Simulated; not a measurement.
# CH9ClO2Si3: molecular dynamics, part 2 of 2

The plan is to follow the molecule's vibrations and see whether its bonds hold. The start is relaxed first. Runs: 250 steps of 0.5 fs at constant energy, with velocities drawn for 700 K; 250 steps of 0.5 fs under a Langevin thermostat, set from 500 K to 10 K by a schedule. SMILES of the start: C[Si](Cl)(O[SiH3])O[SiH3].

RKS PBE0/STO-3G. The steps go on from the part before.

## 9. Run 2

250 steps of 0.5 fs under a Langevin thermostat, set from 500 K to 10 K by a schedule, from the relaxed start.

input.yaml reads:

```yaml
crystal:
  periodic: [false, false, false]
  atoms:
    - { symbol: Si, position_ang: [-0.311279, 0.110539, -0.013595] }
    - { symbol: Cl, position_ang: [-0.609912, 0.512253, 2.061269] }
    - { symbol: C, position_ang: [1.513487, -0.196526, -0.238052] }
    - { symbol: H, position_ang: [1.872158, -0.985448, 0.429119] }
    - { symbol: H, position_ang: [1.734317, -0.490763, -1.268893] }
    - { symbol: H, position_ang: [2.078077, 0.713783, -0.016631] }
    - { symbol: O, position_ang: [-0.758914, 1.433121, -0.907976] }
    - { symbol: Si, position_ang: [-2.410059, 1.698272, -1.232992] }
    - { symbol: H, position_ang: [-3.240293, 1.490393, -0.065449] }
    - { symbol: H, position_ang: [-2.509528, 3.07279, -1.663437] }
    - { symbol: H, position_ang: [-2.870784, 0.834375, -2.299292] }
    - { symbol: O, position_ang: [-1.326991, -1.127517, -0.45594] }
    - { symbol: Si, position_ang: [-1.276222, -2.65805, 0.276096] }
    - { symbol: H, position_ang: [0.077744, -3.171875, 0.328001] }
    - { symbol: H, position_ang: [-1.814581, -2.618365, 1.619165] }
    - { symbol: H, position_ang: [-2.088519, -3.519382, -0.550694] }
basis:
  gaussian: { orbitals: STO-3G }
hamiltonian:
  xc: pbe0
md:
  timestep: 0.5
  n_steps: 250
  ensemble: nvt_langevin
  temperature: 500.0
  initial_velocities: maxwell_boltzmann
  seed: 989347
  friction: 0.001
  temperature_schedule:
    - { n_steps: 62, end_temperature: 500.0 }
    - { n_steps: 188, end_temperature: 10.0 }
```

The run is started by

```sh
$ dft run input.yaml --threads 1 --pin off --max-ram 2048MiB --backend cpu --events-out ev --progress --plain --runs-dir out
```

What it wrote, shortened:

```text
Warning: RAYON_NUM_THREADS=1 ignored (pool sized by the plan → 1); use --threads N
[...]
Functional definition: PBE0
[...]
814 factors; integrals over basis functions are off by at most 1.1e-5 eV
[...]
mean field -40939.50214750 eV, -1504.4989541295 hartree, gradient 4.6e-5 eV, S^2 0.000000; 0 other end points of the search recorded, 0 dependent functions left out
[...]
reference -40939.50217038 eV, -1504.4989549700 hartree; 45, 45 occupied and 15, 15 virtual orbitals, 814 factors
md step     0: t =     0.00 fs  T =   468.8 K (target 500.0 K)  F+E_penalty+E_count = -40939.50214750 eV  E_kin = 0.969450 eV  (22 SCF iters)
[...]
md step    18: t =     9.00 fs  T =   276.7 K (target 500.0 K)  F+E_penalty+E_count = -40939.16265103 eV  E_kin = 0.572215 eV  (21 SCF iters)
[...]
md step    36: t =    18.00 fs  T =   345.3 K (target 500.0 K)  F+E_penalty+E_count = -40939.33837876 eV  E_kin = 0.714083 eV  (28 SCF iters)
[...]
md step    54: t =    27.00 fs  T =   269.3 K (target 500.0 K)  F+E_penalty+E_count = -40939.16337889 eV  E_kin = 0.556853 eV  (20 SCF iters)
[...]
md step    71: t =    35.50 fs  T =   244.9 K (target 477.8 K)  F+E_penalty+E_count = -40939.12145783 eV  E_kin = 0.506541 eV  (22 SCF iters)
md step    72: t =    36.00 fs  T =   255.3 K (target 475.2 K)  F+E_penalty+E_count = -40939.13834119 eV  E_kin = 0.528064 eV  (28 SCF iters)
```

## 10. More of the same log: dynamics from the start

The log, continued, shortened:

```text
md step    73: t =    36.50 fs  T =   268.0 K (target 472.6 K)  F+E_penalty+E_count = -40939.15809760 eV  E_kin = 0.554268 eV  (23 SCF iters)
[...]
md step    98: t =    49.00 fs  T =   234.6 K (target 407.5 K)  F+E_penalty+E_count = -40939.10657502 eV  E_kin = 0.485274 eV  (22 SCF iters)
[...]
md step   123: t =    61.50 fs  T =   261.6 K (target 342.3 K)  F+E_penalty+E_count = -40939.20350655 eV  E_kin = 0.541116 eV  (29 SCF iters)
[...]
md step   148: t =    74.00 fs  T =   226.7 K (target 277.2 K)  F+E_penalty+E_count = -40939.13527001 eV  E_kin = 0.468896 eV  (22 SCF iters)
[...]
md step   173: t =    86.50 fs  T =   284.5 K (target 212.0 K)  F+E_penalty+E_count = -40939.22861063 eV  E_kin = 0.588393 eV  (24 SCF iters)
md step   174: t =    87.00 fs  T =   287.5 K (target 209.4 K)  F+E_penalty+E_count = -40939.23358587 eV  E_kin = 0.594652 eV  (27 SCF iters)
md step   175: t =    87.50 fs  T =   292.7 K (target 206.8 K)  F+E_penalty+E_count = -40939.24045095 eV  E_kin = 0.605438 eV  (27 SCF iters)
```

## 11. More of the same log: dynamics from the start

The log, continued, shortened:

```text
md step   176: t =    88.00 fs  T =   295.1 K (target 204.2 K)  F+E_penalty+E_count = -40939.24552033 eV  E_kin = 0.610267 eV  (27 SCF iters)
[...]
md step   194: t =    97.00 fs  T =   235.1 K (target 157.3 K)  F+E_penalty+E_count = -40939.10994588 eV  E_kin = 0.486250 eV  (22 SCF iters)
[...]
md step   212: t =   106.00 fs  T =   283.5 K (target 110.3 K)  F+E_penalty+E_count = -40939.22009583 eV  E_kin = 0.586347 eV  (29 SCF iters)
[...]
md step   230: t =   115.00 fs  T =   239.8 K (target 63.4 K)  F+E_penalty+E_count = -40939.14037414 eV  E_kin = 0.495992 eV  (29 SCF iters)
[...]
md step   248: t =   124.00 fs  T =   253.9 K (target 16.5 K)  F+E_penalty+E_count = -40939.17791234 eV  E_kin = 0.525023 eV  (23 SCF iters)
md step   249: t =   124.50 fs  T =   252.0 K (target 13.9 K)  F+E_penalty+E_count = -40939.17335966 eV  E_kin = 0.521259 eV  (29 SCF iters)
[...]
Atom 6 at    -0.362674     1.404142    -0.916292 Å, force    -0.301192    -0.176342     0.041261 eV/Å
Atom 7 at    -1.959031     1.679113    -1.494441 Å, force     0.051994    -0.121870     0.440466 eV/Å
Atom 8 at    -2.984079     1.276615    -0.570706 Å, force    -0.063667    -0.127371     0.344359 eV/Å
Atom 9 at    -2.134003     3.113363    -1.641196 Å, force     0.257876    -0.248895    -0.368686 eV/Å
Atom 10 at    -2.212776     0.884048    -2.678360 Å, force     0.146787     0.357679    -0.233560 eV/Å
Atom 11 at    -1.150202    -1.168284    -0.601247 Å, force     0.244585    -0.167943    -0.054653 eV/Å
Atom 12 at    -2.284694    -2.044694     0.298606 Å, force     0.413163     0.537647     0.458244 eV/Å
Atom 13 at    -1.768246    -2.847827     1.412030 Å, force    -0.002513     0.421624    -0.336664 eV/Å
Atom 14 at    -3.253611    -1.074619     0.739548 Å, force    -0.253865    -0.090978     0.363256 eV/Å
Atom 15 at    -2.913201    -2.922732    -0.621651 Å, force    -0.243973    -0.453564    -0.507118 eV/Å
Dipole moment:    -0.089215    -0.210367    -0.485735 e Å
```

It took 11 min on 1 thread of AMD EPYC 9R45 (Zen 5), shared host; peak memory 0.19 GiB.

## 12. What the atoms did

One step in 13; energies are changes from step 0:

```tsv
time (fs)	T (K)	potential energy change (meV/atom)
0.0	469	0.0
6.5	320	17.7
13.0	298	15.3
19.5	335	11.6
26.0	289	19.6
32.5	258	21.4
39.0	263	20.7
45.5	281	20.2
52.0	201	29.7
58.5	228	23.7
65.0	235	21.5
71.5	198	25.6
78.0	210	24.9
84.5	266	18.7
91.0	253	22.0
97.5	252	22.3
104.0	306	14.7
110.5	256	20.7
117.0	260	20.1
123.5	255	20.1
125.0	250	20.9
```

time (fs), T (K) and a bar:
```
      0.0        469 ##############################
      5.5        346 ###############
     11.0        284 ########
     16.5        317 ############
     21.5        299 ##########
     27.0        269 ######
     32.5        258 #####
     38.0        277 #######
     43.5        322 #############
     49.0        235 ##
     54.5        215 
     60.0        249 ####
     65.0        235 ##
     70.5        216 
     76.0        220 #
     81.5        231 ##
     87.0        288 #########
     92.5        244 ###
     98.0        269 ######
    103.5        302 ##########
    108.5        269 ######
    114.0        251 ####
    119.5        253 ####
    125.0        250 ####
```

## 13. Snapshots as a file

Extended XYZ, with forces in eV/Å:

```xyz
16
time_fs=21.0 T=300 dE=0.2725
Si   -0.226    0.129   -0.054   -0.008    0.355   -0.112
Cl   -0.643    0.446    2.032    0.309    0.076   -0.188
C     1.585   -0.312   -0.312    0.268    0.497    1.852
H     1.936   -0.893    0.580   -0.151    0.560   -0.841
H     1.672   -0.950   -1.169    0.168   -0.520   -0.860
H     2.253    0.570   -0.441   -0.653   -0.592    0.099
O    -0.631    1.532   -0.911   -0.274   -0.852    0.380
Si   -2.334    1.611   -1.191    0.203    0.531    0.005
H    -3.106    1.328    0.016    0.090    0.039   -0.385
H    -2.594    2.927   -1.704    0.035    0.435    0.377
H    -2.709    0.819   -2.316   -0.189   -0.780   -0.148
O    -1.314   -1.060   -0.510    0.112   -0.051    0.156
Si   -1.457   -2.536    0.345   -0.218   -0.534   -0.137
H    -0.144   -3.139    0.589   -0.321    0.137   -0.280
H    -2.060   -2.403    1.683    0.015    0.071   -0.717
H    -2.277   -3.401   -0.553    0.613    0.627    0.798
16
time_fs=41.5 T=296 dE=0.2731
Si   -0.155    0.127   -0.071   -0.277   -0.851    0.697
Cl   -0.631    0.389    2.005    0.428    0.179    0.061
C     1.604   -0.429   -0.312    0.374    1.432    0.428
H     2.095   -0.710    0.637   -0.220    0.001   -0.468
H     1.642   -1.251   -1.024    0.158   -0.173   -0.133
H     2.133    0.459   -0.726    0.015   -0.831    0.148
O    -0.553    1.511   -0.882   -0.019    0.134   -0.240
Si   -2.243    1.557   -1.183   -0.121   -0.047   -0.486
H    -2.986    1.151   -0.025   -0.233    0.047    0.258
H    -2.517    2.958   -1.457   -0.058   -0.320   -0.217
H    -2.599    0.630   -2.269    0.090    0.729    0.217
O    -1.281   -0.993   -0.559   -0.041   -0.225   -0.225
Si   -1.612   -2.381    0.357   -0.086    0.440   -0.032
H    -0.414   -3.058    0.761    0.304   -0.160    0.122
H    -2.429   -2.074    1.488   -0.091    0.129    0.487
H    -2.407   -3.227   -0.456   -0.223   -0.483   -0.617
16
time_fs=62.5 T=251 dE=0.3178
Si   -0.113    0.071   -0.051    0.425    0.171   -0.557
Cl   -0.569    0.350    2.001    0.250    0.032    0.368
C     1.669   -0.478   -0.318   -1.181   -1.019   -0.251
H     2.148   -0.613    0.654    0.258   -0.224   -0.099
H     1.578   -1.468   -0.866    0.657    1.283    0.705
H     2.231    0.253   -0.908   -0.032   -0.140   -0.073
O    -0.476    1.472   -0.869   -0.429    0.074   -0.043
Si   -2.170    1.538   -1.204   -0.076    0.727    0.077
H    -3.071    1.144   -0.148    0.191   -0.173    0.231
H    -2.413    2.959   -1.376    0.035   -0.232   -0.310
H    -2.535    0.773   -2.369    0.059    0.136   -0.278
O    -1.268   -0.971   -0.661   -0.020    0.154    0.197
Si   -1.776   -2.234    0.348    0.617   -0.852   -0.166
H    -0.577   -2.898    0.848   -0.359    0.094    0.182
H    -2.655   -1.832    1.411   -0.116    0.114    0.181
H    -2.445   -3.166   -0.510   -0.279   -0.146   -0.165
16
time_fs=83.5 T=245 dE=0.3399
Si   -0.072    0.022   -0.078   -0.744    0.666   -0.247
Cl   -0.480    0.318    2.019    0.260   -0.088   -0.314
C     1.697   -0.539   -0.292   -0.633   -0.290    0.015
H     2.193   -0.469    0.688    0.144   -0.461   -0.427
H     1.700   -1.572   -0.732    0.354    1.016    0.650
H     2.172    0.165   -0.978    0.297   -0.114   -0.159
O    -0.446    1.457   -0.877    0.350   -0.283    0.231
Si   -2.112    1.568   -1.278    0.224    0.269    0.047
H    -2.948    1.057   -0.210   -0.148    0.085   -0.217
H    -2.401    2.954   -1.536    0.097    0.268    0.363
H    -2.366    0.979   -2.556   -0.179   -0.600   -0.229
O    -1.246   -0.995   -0.717    0.129   -0.724    0.653
Si   -1.938   -2.171    0.340   -1.160    0.169   -0.218
H    -0.975   -2.837    1.209   -0.085    0.017   -0.368
H    -2.904   -1.456    1.199    0.404   -0.529   -0.414
H    -2.682   -3.123   -0.530    0.689    0.599    0.635
16
time_fs=104.0 T=306 dE=0.2352
Si   -0.085    0.018   -0.111    1.015   -0.723    0.845
Cl   -0.365    0.278    1.992   -0.184    0.065    0.050
C     1.716   -0.553   -0.254   -0.756    1.230    0.148
H     2.255   -0.374    0.703   -0.344   -0.440   -0.750
H     1.675   -1.601   -0.539    0.497   -0.369    0.121
H     2.197    0.029   -1.053    0.127   -0.257    0.134
O    -0.402    1.434   -0.885   -0.349    0.344   -0.390
Si   -2.038    1.614   -1.378    0.314   -0.041   -0.552
H    -2.967    1.104   -0.390   -0.043    0.108   -0.070
H    -2.187    3.037   -1.558   -0.176    0.037    0.032
H    -2.259    0.953   -2.671    0.022    0.195    0.510
O    -1.177   -1.097   -0.666   -0.428    0.209   -0.078
Si   -2.125   -2.094    0.321    0.635   -0.259    0.000
H    -1.250   -2.813    1.196    0.170   -0.232    0.404
H    -3.163   -1.481    1.097   -0.153    0.445    0.050
H    -2.713   -3.040   -0.562   -0.346   -0.310   -0.454
16
time_fs=125.0 T=250 dE=0.3337
Si   -0.066   -0.023   -0.090   -0.544    0.058   -0.925
Cl   -0.260    0.249    1.981   -0.304    0.209    0.765
C     1.698   -0.550   -0.267   -0.050    2.076   -0.001
H     2.165   -0.211    0.663    0.449   -0.370   -0.210
H     1.711   -1.604   -0.342    0.446   -1.681   -0.051
H     2.222   -0.095   -1.123   -0.246   -0.222    0.276
O    -0.363    1.404   -0.916   -0.301   -0.176    0.041
Si   -1.959    1.679   -1.494    0.052   -0.122    0.441
H    -2.984    1.277   -0.571   -0.064   -0.127    0.344
H    -2.134    3.113   -1.641    0.258   -0.249   -0.369
H    -2.213    0.884   -2.678    0.147    0.358   -0.234
O    -1.150   -1.168   -0.601    0.245   -0.168   -0.055
Si   -2.285   -2.045    0.299    0.413    0.538    0.458
H    -1.768   -2.848    1.412   -0.003    0.422   -0.337
H    -3.254   -1.075    0.740   -0.254   -0.091    0.363
H    -2.913   -2.923   -0.622   -0.244   -0.454   -0.507
```

On run 2: Under a schedule from 500 to 10 K over 125 fs, the atoms average 252 K over the last tenth of the run. Such a rate, of order 10^16 K/s, is far beyond any furnace or quench, and the atoms lag the set-point. The bonding pattern survives the run.

## 14. Summary of results

The summary covers parts 1 to 2.

| quantity | value |
| --- | --- |
| relaxation of the start | 29 moves, 0.286 eV lower |
| run 1: length | 250 steps of 0.5 fs |
| run 1: temperature, first and last step | 700 and 373 K |
| run 1: temperature, second half | mean 371 K, from 205 to 490 K |
| run 1: potential energy, second half | +37 meV/atom from this run's first step |
| run 1: largest change of the total energy | 0.28 meV/atom |
| run 1: bonds formed or broken | 0 |
| run 2: length | 250 steps of 0.5 fs |
| run 2: temperature, first and last step | 469 and 250 K |
| run 2: temperature, second half | mean 251 K, from 195 to 306 K |
| run 2: potential energy, second half | +21 meV/atom from this run's first step |
| run 2: bonds formed or broken | 0 |

In words: Mean temperatures of the second halves: 371 K, 251 K. No bond formed or broke in any run. A run of 125 fs with 16 atoms shows the motion but fixes no equilibrium value. The nuclei move classically, without zero-point motion, which matters most for hydrogen. In so small a basis the energies are only a sketch.
